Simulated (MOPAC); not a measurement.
# C7H7F (4-fluorotoluene): PM6-DH+

What is the vertical ionisation energy of C7H7F (4-fluorotoluene) at PM6-DH+? 

The results are computed with MOPAC 23.2.5.

3 further runs of the same task are left out: 3 set aside as unsound or not needed.

## (1) The system as given

The species is C7H7F (15 atoms), meant as a singlet with charge 0. SMILES: `Cc1ccc(F)cc1`. The shape was relaxed beforehand at PM6-DH+.

Bond lengths: C1–C2 1.494 Å, C2–C3 1.405 Å, C3–C4 1.396 Å, C4–C5 1.397 Å, C5–F6 1.336 Å, C5–C7 1.397 Å, C2–C8 1.405 Å, C7–C8 1.396 Å, C1–H9 1.101 Å, C1–H10 1.098 Å, C1–H11 1.098 Å, C3–H12 1.089 Å, C4–H13 1.089 Å, C7–H14 1.089 Å, C8–H15 1.089 Å. Some angles: C1–C2–C3 120.1°, C1–C2–C8 120.1°, C3–C2–C8 119.7°, C2–C3–C4 120.6°, C3–C4–C5 118.0°, C4–C5–F6 118.5°, C4–C5–C7 123.0°, F6–C5–C7 118.5°, C5–C7–C8 118.0°, C2–C8–C7 120.6°.

## (2) The harmonic vibrations at PM6-DH+

The input, c7h7f.mop:

```
THERMO FORCE PM6-DH+ AUX(PRECISION=6) THREADS=1
frequencies of C7H7F
Cc1ccc(F)cc1
C      0.704443 1    -2.061685 1     0.454763 1
C      0.233473 1    -0.679192 1     0.140910 1
C      1.005464 1     0.432009 1     0.521143 1
C      0.569442 1     1.729394 1     0.245480 1
C     -0.651988 1     1.883738 1    -0.415776 1
F     -1.078895 1     3.120581 1    -0.685230 1
C     -1.447261 1     0.803772 1    -0.808296 1
C     -0.990424 1    -0.484114 1    -0.521791 1
H      0.346035 1    -2.379992 1     1.445481 1
H      1.800176 1    -2.136558 1     0.467429 1
H      0.343986 1    -2.801314 1    -0.272783 1
H      1.953690 1     0.283875 1     1.036563 1
H      1.166070 1     2.591624 1     0.538381 1
H     -2.394666 1     0.957301 1    -1.322152 1
H     -1.591819 1    -1.343420 1    -0.816142 1
```

Run with:

```bash
$ mopac c7h7f.mop
```

c7h7f.out:

```text
MOPAC v23.2.5
PM6-DH+ CALCULATION RESULTS
[...]
           Empirical Formula: C7 H7 F  =    15 atoms
      MOLECULAR POINT GROUP   :   Cs
[...]
 DIPOLE           X         Y         Z       TOTAL
 POINT-CHG.    -2.622     0.001    -0.026     2.622
 HYBRID         0.289     0.000    -0.010     0.290
 SUM           -2.332     0.001    -0.035     2.332
          GRADIENT NORM =   0.00909
[...]
         ENERGY IS NOT MEANINGFULL. ZERO POINT ENERGY PRINTED
[...]
 FREQUENCY           -89.51         C  1 -- H  9         +33.9% (-99.9%)      0.0%
[...]
 FREQUENCY           129.40         C  1 -- C  2         +24.6% (355.5%)      0.0%
[...]
 FREQUENCY          2752.28         C  8 -- H 15         +32.1% ( 57.2%)    100.0%
[...]
 FREQUENCY          2759.40         C  4 -- H 13         +32.1% ( 57.2%)    100.0%
[...]
 FREQUENCY          2765.75         C  7 -- H 14         +30.0% ( 55.2%)    100.0%
[...]
 FREQUENCY          2790.55         C  1 -- H 10         +35.7% ( 57.6%)     96.1%
[...]
   TEMP. (K)   PARTITION FUNCTION   H.O.F.    ENTHALPY  HEAT CAPACITY ENTROPY
                                   KCAL/MOL   CAL/MOLE    CAL/K/MOL  CAL/K/MOL
 298.00  VIB.     0.2275D+02                  2689.4309    20.8059    15.2345
         ROT.     0.2898D+06                   888.2803     2.9808    27.9736
         INT.     0.6594D+07                  3577.7112    23.7867    43.2081
         TRA.     0.1117D+28                  1480.4672     4.9680    40.0034
         TOT.                      -35.083    5058.1784    28.7547    83.2115
 200.00  VIB.     0.5567D+01                  1062.6672    12.4975     8.7249
         ROT.     0.1593D+06                   596.1613     2.9808    26.7849
[...]
           FORCE CONSTANT IN CARTESIAN COORDINATES (Millidynes/A)
    ATOM   CHEMICAL       X               Y               Z
   NUMBER   SYMBOL  FORCE CONSTANT  FORCE CONSTANT  FORCE CONSTANT
      1       C        7.653563        6.446207        6.007347
      2       C       10.835704       10.142973        2.537941
      3       C       10.223848        9.445863        2.199652
      4       C       10.139574        9.783188        2.122300
      5       C       11.493769       10.651694        2.004597
      6       F        7.502289        0.836818        0.283810
      7       C       10.139466        9.783345        2.122250
      8       C       10.223988        9.445649        2.199725
      9       H        1.157345        0.506754        3.621997
     10       H        1.285132        2.813348        1.294123
[...]
 * JOB ENDED NORMALLY *
[...]
```

Wall time 0.18 s (1 thread of Intel Xeon 6975P-C (Granite Rapids), shared host).

## (3) The doublet cation: a single-point energy at PM6-DH+

The input, input.mop:

```
PM6-DH+ UHF 1SCF DISP CHARGE=1 DOUBLET AUX(PRECISION=9) THREADS=1


C      0.704443 1    -2.061685 1     0.454763 1
C      0.233473 1    -0.679192 1     0.140910 1
C      1.005464 1     0.432009 1     0.521143 1
C      0.569442 1     1.729394 1     0.245480 1
C     -0.651988 1     1.883738 1    -0.415776 1
F     -1.078895 1     3.120581 1    -0.685230 1
C     -1.447261 1     0.803772 1    -0.808296 1
C     -0.990424 1    -0.484114 1    -0.521791 1
H      0.346035 1    -2.379992 1     1.445481 1
H      1.800176 1    -2.136558 1     0.467429 1
H      0.343986 1    -2.801314 1    -0.272783 1
H      1.953690 1     0.283875 1     1.036563 1
H      1.166070 1     2.591624 1     0.538381 1
H     -2.394666 1     0.957301 1    -1.322152 1
H     -1.591819 1    -1.343420 1    -0.816142 1
```

Run with:

```bash
$ mopac input.mop
```

input.out (excerpt; [...] marks lines left out):

```text
MOPAC v23.2.5
PM6-DH+ CALCULATION RESULTS
[...]
           Empirical Formula: C7 H7 F  =    15 atoms
      MOLECULAR POINT GROUP   :   Cs
[...]
     SCF FIELD WAS ACHIEVED
[...]
                              SUM =        171.70448 KCAL/MOL = FINAL HEAT OF FORMATION
          TOTAL ENERGY            =      -1414.30585 EV
          ELECTRONIC ENERGY       =      -5677.04340 EV
          CORE-CORE REPULSION     =       4262.73755 EV
          COSMO AREA              =        146.25 SQUARE ANGSTROMS
          COSMO VOLUME            =        138.90 CUBIC ANGSTROMS
          IONIZATION POTENTIAL    =         15.551274 EV
          ALPHA SOMO LUMO (EV)    =        -15.551 -6.132
          BETA  SOMO LUMO (EV)    =        -15.907 -8.556
          NO. OF ALPHA ELECTRONS  =         21
          NO. OF BETA  ELECTRONS  =         20
          MOLECULAR WEIGHT        =        110.1307         POINT GROUP:  Cs
[...]
                             CARTESIAN COORDINATES
   1    C        0.704443000    -2.061685000     0.454763000
[...]
              NET ATOMIC CHARGES AND DIPOLE CONTRIBUTIONS
  ATOM NO.   TYPE          CHARGE      No. of ELECS.   s-Pop       p-Pop
    1          C          -0.547490        4.5475     1.09328     3.45421
    2          C           0.308133        3.6919     1.12264     2.56923
    3          C          -0.135453        4.1355     1.12813     3.00732
    4          C          -0.166999        4.1670     1.12496     3.04204
    5          C           0.340592        3.6594     1.13957     2.51984
    6          F          -0.047539        7.0475     1.97227     5.07527
    7          C          -0.166762        4.1668     1.12499     3.04177
    8          C          -0.135558        4.1356     1.12812     3.00744
    9          H           0.236039        0.7640     0.76396
   10          H           0.218097        0.7819     0.78190
   11          H           0.217669        0.7823     0.78233
   12          H           0.213142        0.7869     0.78686
[...]
 DIPOLE           X         Y         Z       TOTAL
 POINT-CHG.     1.162    -3.525     0.878     3.814
 HYBRID        -0.118     0.337    -0.071     0.364
 SUM            1.045    -3.187     0.807     3.450
[...]
                    (S**2)  =    0.785019
[...]
 * JOB ENDED NORMALLY *
[...]
```

It took 0.04 s on 1 thread of Intel Xeon 6975P-C (Granite Rapids), shared host.

## (4) Outcome

Level: PM6-DH+.

```
                                          quantity                 value
                 run 2, PM6-DH+: heat of formation        -35.1 kcal/mol
        run 2, PM6-DH+: lowest harmonic wavenumber  90i cm⁻¹ (imaginary)
       run 2, PM6-DH+: highest harmonic wavenumber             2791 cm⁻¹
                      doublet cation: total energy          -51.97478 Eh
        doublet cation: HOMO energy (over α and β)             -15.55 eV
        doublet cation: LUMO energy (over α and β)              -8.56 eV
                 doublet cation: dispersion energy          -5.19 kJ/mol
                 doublet cation: heat of formation        171.7 kcal/mol
                              doublet cation: ⟨S²⟩                 0.785
vertical ionisation energy (to the doublet cation)              8.967 eV
```

What this shows: Removing an electron at fixed nuclei costs 8.97 eV (207 kcal/mol). 1 mode is imaginary (lowest 90i cm⁻¹): a first-order saddle point.
